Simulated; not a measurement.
# Li2In: a trial structure relaxed, part 2 of 2

The task: take a trial cell of Li2In to zero force and stress.

DFT PBE, scalar-relativistic, plane waves, PAW. The steps go on from the part before.

### 4 Final relaxation

The end of the coarse run is the new start.

Contents of input.yaml:

```yaml
crystal:
  lattice:
    - [5.0191165713, 0.0, 0.0]
    - [-2.5095582856, 4.3466824553, 0.0]
    - [0.0, 0.0, 23.8]
  atoms:
    - { symbol: Li, position: [0.3333333333, 0.6666666667, 0.2941176471] }
    - { symbol: Li, position: [0.6666666667, 0.3333333333, 0.2941176471] }
    - { symbol: In, position: [0.0, 0.0, 0.2941176471] }
  periodic: [true, true, false]
basis:
  ecutwfc: 420
kpoints:
  mp_grid: { grid: [12, 12, 1] }
hamiltonian:
  xc: pbe
scf:
  occupations: { method: gaussian, width: 0.1 }
output:
  forces: true
  stress: true
  eigenvalues: true
  write_density: true
  write_potential: true
  elf: true
  volumetric_format: npy
relax:
  adjacent_minimum: "off"
  f_tol: 0.01
  max_steps: 80
  cell: { stress_2d_tol: 0.02 }
```

Launch:

```console
$ dft run input.yaml --threads 1 --pin off --max-ram 2048MiB --backend cpu --events-out ev --progress --plain --runs-dir out
```

Standard output (excerpt; [...] marks lines left out):

```text
Warning: RAYON_NUM_THREADS=1 ignored (pool sized by the plan → 1); use --threads N
[...]
Pseudopotentials: kind: paw
Pseudopotential: Li, paw, valence charge 3, recommended cutoff 420 eV (normal), Li.paw
Pseudopotential: In, paw, valence charge 13, recommended cutoff 420 eV (normal), In.paw
Functional definition: PBE
[...]
Crystal: 3 atoms, lattice volume = 519.233 Å³
Basis set: ecut = 420 eV, 10213 PW (Γ), exchange–correlation on 72×72×320 points (8 copies of the dense FFT grid, shifted against one another)
Bands: 14, of which v1, the nominal top of the filled ones, is band 10 counted from 1 (9 counted from 0)
Symmetry: 24 space group operations
Space group: P6/mmm (ITA 191), of the structure as read, at distance tolerance 8.0e-5 Å
k-points: 19 of 144
[...]
SCF iter   1: F=—  HF=-6006.286241 eV  |F-HF|=—  |Δ(HF+E_count)|=         —  Δρ=6.59e-4  dr2=8.87e-3  ethr=1.77e-3  ⟨swp⟩=11.2  Hψ=2225  notcnv=0
[...]
  P = ½ c Tr σ = 0.0029 N/m
--- Band table (eV; the first three rows and the last of 19) ---
  k-point 0: bands = ["-50.0363", "-50.0211", "-18.0898", "-18.0294", "-18.0294", "-17.9239", "-17.9239", "-8.9497", "-3.9263", "-2.1666", "-2.1666", "-0.9342", "-0.4786", "-0.4786"]
[...]
  ° read free of the cell's end (the report's vacuum.weakly_bound_levels)
--- Relaxed structure (3 steps of the walk, 3 accepted, 1 SCFs on fresh bases) ---
  F+E_penalty+E_count = -6006.28735215 eV   max|allowed force component| = 6.785e-17 eV/Å   (the final SCF, on the basis selected at the relaxed cell)
  cell:  # Å, volume = 527.9420 Å³
    - [5.0610345962332515, -2.9108694426131184e-11, 7.255909853310745e-84]
    - [-2.530517298091417, 4.382984529784468, -1.3242249629984514e-83]
    - [3.440658371928834e-83, -5.2642496039952414e-83, 23.8]
  atoms:
    - { symbol: Li, position: [0.33333333333333337, 0.6666666666666669, 0.2941176471000001] }
    - { symbol: Li, position: [0.6666666666666667, 0.3333333333333334, 0.2941176471000001] }
    - { symbol: In, position: [7.841004654564261e-35, -1.5015503562513159e-34, 0.2941176471000001] }
```

Run time: 33 s. Hardware: 1 thread of AMD EPYC 7B13 (Zen 3), shared host; peak memory 0.71 GiB.

The steps of the relaxation:

| step | energy from step 1 (eV/cell) | largest force component (eV/Å) | area (Å²) |
| --- | --- | --- | --- |
| 1 | 0.0000 | 0.0000 | 21.817 |
| 2 | -0.0012 | 0.0000 | 21.951 |
| 3 | -0.0020 | 0.0000 | 22.182 |
| 4 | -0.0021 | 0.0000 | 22.182 |

Step 1 is the start. The plane-wave basis is chosen anew at step 4, where the geometry repeats and the energy can jump.

|  | before | after |
| --- | --- | --- |
| a (Å) | 5.019 | 5.061 |
| b (Å) | 5.019 | 5.061 |
| γ (°) | 120.0 | 120.0 |
| area (Å²/atom) | 7.27 | 7.39 |
| thickness between outermost nuclei (Å) | 0.00 | 0.00 |
| shortest distance (Å) | 2.898 | 2.922 |
| layer group | p6/mmm (No. 80) | p6/mmm (No. 80) |

Density in a lattice plane of the grid's cell (edges 5.06 and 5.06 Å, at 0.294 of the third edge), which holds Li and In.

Ten even steps from '0' (0.07 e/Å³) to '9' (12.92 e/Å³):
```
752100000000000000001357
321000000000000000001244
100000000000000000000111
000000000000000000000000
000000001210000000000000
000000035420000000000000
000000256410000000000000
000000132100000000000000
000000000000000000000000
000000000000000000000000
000000000000000000000000
000000000000000123100000
000000000000001465200000
000000000000002453000000
000000000000001210000000
000000000000000000000000
111100000000000000000000
344210000000000000000012
775310000000000000000125
984200000000000000000248
```
Columns run along the first of these edges and rows up along the second, over one cell in 24 and 20 even steps from the bottom left corner. Atoms in the plane (fractional): Li at (0.33, 0.67), Li at (0.67, 0.33), In at (0.00, 1.00).

ELF in the same plane.

Ten even steps from ' ' (0.00) to '@' (1.00):
```
    ..::::--++******++====++**##**++--::::..    
  ..::::--++****==--....::--******==--::::..    
::::::--++**++--..        ..==**++==--::::::..::
::--==++**==..  ..::::    ..==**++==--::::::::::
==++****==..  --**%%##::  ..==****++==----------
******==..  ==%%@@@@%%::  ..++##****++========++
####++::  ::##@@@@@@**    --**####**************
****--    --%%@@%%++..  ::++********++++++****##
**++::    ..--==::    ::==**++==--::....::--==**
++++--..          ..--++++++--..          ..--++
****==--::....::--==++**==::    ::==--..    ::++
**##****++++++********++::  ..++%%@@%%--    --**
##**************####**--    **@@@@@@##::  ::++##
**++========++****##++..  ::%%@@@@%%==  ..==****
==----------==++****==..  ::##%%**--  ..==****++
::::::::::::--==++**==..    ::::..  ..==**++==--
::::..::::::--==++**==..        ..--++**++--::::
      ..::::--==******--::....--==****++--::::..
      ..::::--++**##**++====++******++--::::..  
      ..::--==++####****++****####++==--::..    
```
Columns run along the first of these edges and rows up along the second, over one cell in 24 and 20 even steps from the bottom left corner. Atoms in the plane (fractional): Li at (0.33, 0.67), Li at (0.67, 0.33), In at (0.00, 1.00).

Both are smooth fields of the valence electrons: close to the nuclei they are not physical.

Maxima of ELF outside the ion cores: 0.74 between the atoms, 1.7 Å from Li; 0.71 beside Li, off the lines to its neighbours, 1.4 Å from Li.

### 5 Changing settings: pseudopotentials.kind paw, pseudopotentials.source jth, scf.algorithm density_mixing

Contents of input.yaml:

```yaml
crystal:
  lattice:
    - [5.0610345962, 0.0, 0.0]
    - [-2.5305172981, 4.3829845298, 0.0]
    - [0.0, 0.0, 23.8]
  atoms:
    - { symbol: Li, position: [0.3333333333, 0.6666666667, 0.2941176471] }
    - { symbol: Li, position: [0.6666666667, 0.3333333333, 0.2941176471] }
    - { symbol: In, position: [0.0, 0.0, 0.2941176471] }
  periodic: [true, true, false]
basis:
  ecutwfc: 420
kpoints:
  mp_grid: { grid: [12, 12, 1] }
hamiltonian:
  xc: pbe
  pseudopotentials: { kind: paw, source: jth }
scf:
  occupations: { method: gaussian, width: 0.1 }
  algorithm: density_mixing
output:
  forces: true
  eigenvalues: true
  stress: true
```

Launch:

```console
$ dft run input.yaml --threads 1 --pin off --max-ram 2048MiB --backend cpu --events-out ev --progress --plain --runs-dir out
```

Standard output (excerpt; [...] marks lines left out):

```text
Warning: basis.ecutwfc = 420 eV is below the records' recommended 9000 eV, and the density's cutoff is lower with it unless basis.ecutrho_ratio is high enough to keep the records' density cutoff: compare with a run at a higher cutoff
Warning: <dir> the checks of this Li dataset prove no rule for summing its radial tables, as where they were carried onto another mesh than they were made on, and Gregory's rule is taken, under which a leading mesh point left out moves its sums only by what lay on the interval it spanned. [...]
Warning: <dir> the checks of this In dataset prove no rule for summing its radial tables, as where they were carried onto another mesh than they were made on, and Gregory's rule is taken, under which a leading mesh point left out moves its sums only by what lay on the interval it spanned. [...]
Warning: RAYON_NUM_THREADS=1 ignored (pool sized by the plan → 1); use --threads N
[...]
Pseudopotentials: kind: paw
Pseudopotential: Li, paw, valence charge 3, recommended cutoff 1170 eV (normal), Li.paw
Pseudopotential: In, paw, valence charge 13, recommended cutoff 9000 eV (normal), In.paw
Functional definition: PBE
[...]
Crystal: 3 atoms, lattice volume = 527.942 Å³
Basis set: ecut = 420 eV, 10393 PW (Γ), exchange–correlation on 72×72×320 points (8 copies of the dense FFT grid, shifted against one another)
Bands: 14, of which v1, the nominal top of the filled ones, is band 10 counted from 1 (9 counted from 0)
Symmetry: 24 space group operations
Space group: P6/mmm (ITA 191), of the structure as read, at distance tolerance 8.1e-5 Å
k-points: 19 of 144
[...]
SCF iter   1: F=—  HF=-5998.050693 eV  |F-HF|=—  |Δ(HF+E_count)|=         —  Δρ=1.01e-2  dr2=1.50e0  ethr=3.10e-3  ⟨swp⟩=14.4  Hψ=2678  notcnv=0
[...]
SCF iter   9: F=-5996.835880 eV  HF=-5996.835880 eV  |F-HF|=3.72e-9  |Δ(HF+E_count)|=   2.50e-8  Δρ=1.14e-6  dr2=7.31e-9  ethr=5.26e-10  ⟨swp⟩=14.9  Hψ=2047  notcnv=0
[...]
SCF converged after 9 iterations
Free energy (F): -5996.835880 eV
[...]
E sigma→0 (E₀):  -5996.827778 eV
Entropy (-TS):   -0.016205 eV (-5.402 meV/atom)
Fermi energy:    -3.599258 eV
[...]
--- Forces (eV/Å), atoms counted from 1 ---
  atom   1  Li    -0.00000000     0.00000000     0.00000000
  atom   2  Li    -0.00000000    -0.00000000     0.00000000
  atom   3  In     0.00000000     0.00000000     0.00000000
[...]
--- 2D stress c σ (N/m, compression-positive) ---
        0.006701       0.000000       0.000000
       -0.000000       0.006701       0.000000
        0.000000       0.000000       0.000000
  P = ½ c Tr σ = 0.0067 N/m
--- Band table (eV; the first three rows and the last of 19) ---
  k-point 0: bands = ["-49.9846", "-49.9695", "-18.0662", "-18.0061", "-18.0061", "-17.9011", "-17.9011", "-8.9554", "-3.9277", "-2.1662", "-2.1662", "-0.9363", "-0.4703", "-0.4703"]
[...]
  ° read free of the cell's end (the report's vacuum.weakly_bound_levels)
```

Run time: 7.6 s. Hardware: 1 thread of AMD EPYC 7B13 (Zen 3), shared host; peak memory 0.64 GiB.

| run | ending | energy change | gap (eV) | force (eV/Å) | cycles | time |
| --- | --- | --- | --- | --- | --- | --- |
| step 4 | converged | - | 0.00 | 0.00 | - | 33 s |
| variant | converged | not comparable | 0.00 | 0.00 | 9 | 7.6 s |

Total energies don't compare across a change of potentials; pressure, gap, moments and forces, where computed, barely move. The cutoff is far under what these potentials recommend, so these values carry a basis error that can be large.

### 6 Summary of results

This closing draws on all 2 parts. Changes of volume or cell count from the first structure of part 1.

| quantity | value |
| --- | --- |
| symmetry at the end (tolerance 0.05 Å) | layer group p6/mmm (No. 80) |
| relaxed cell | a = 5.061 Å, b = 5.061 Å, γ = 120.0° |
| area | 7.39 Å²/atom |
| thickness between outermost nuclei | 0.00 Å |
| energy over the elements | +0.31 eV/atom |
| gap on the mesh | none (metal) |

**Reading.** The layer group p6/mmm (No. 80) is kept, and the area per atom grows by 18.8 % from the first guess. With a positive formation energy it can't be a ground state. No finished test with a distortion of lower symmetry is shown, so the end may be a saddle point. 
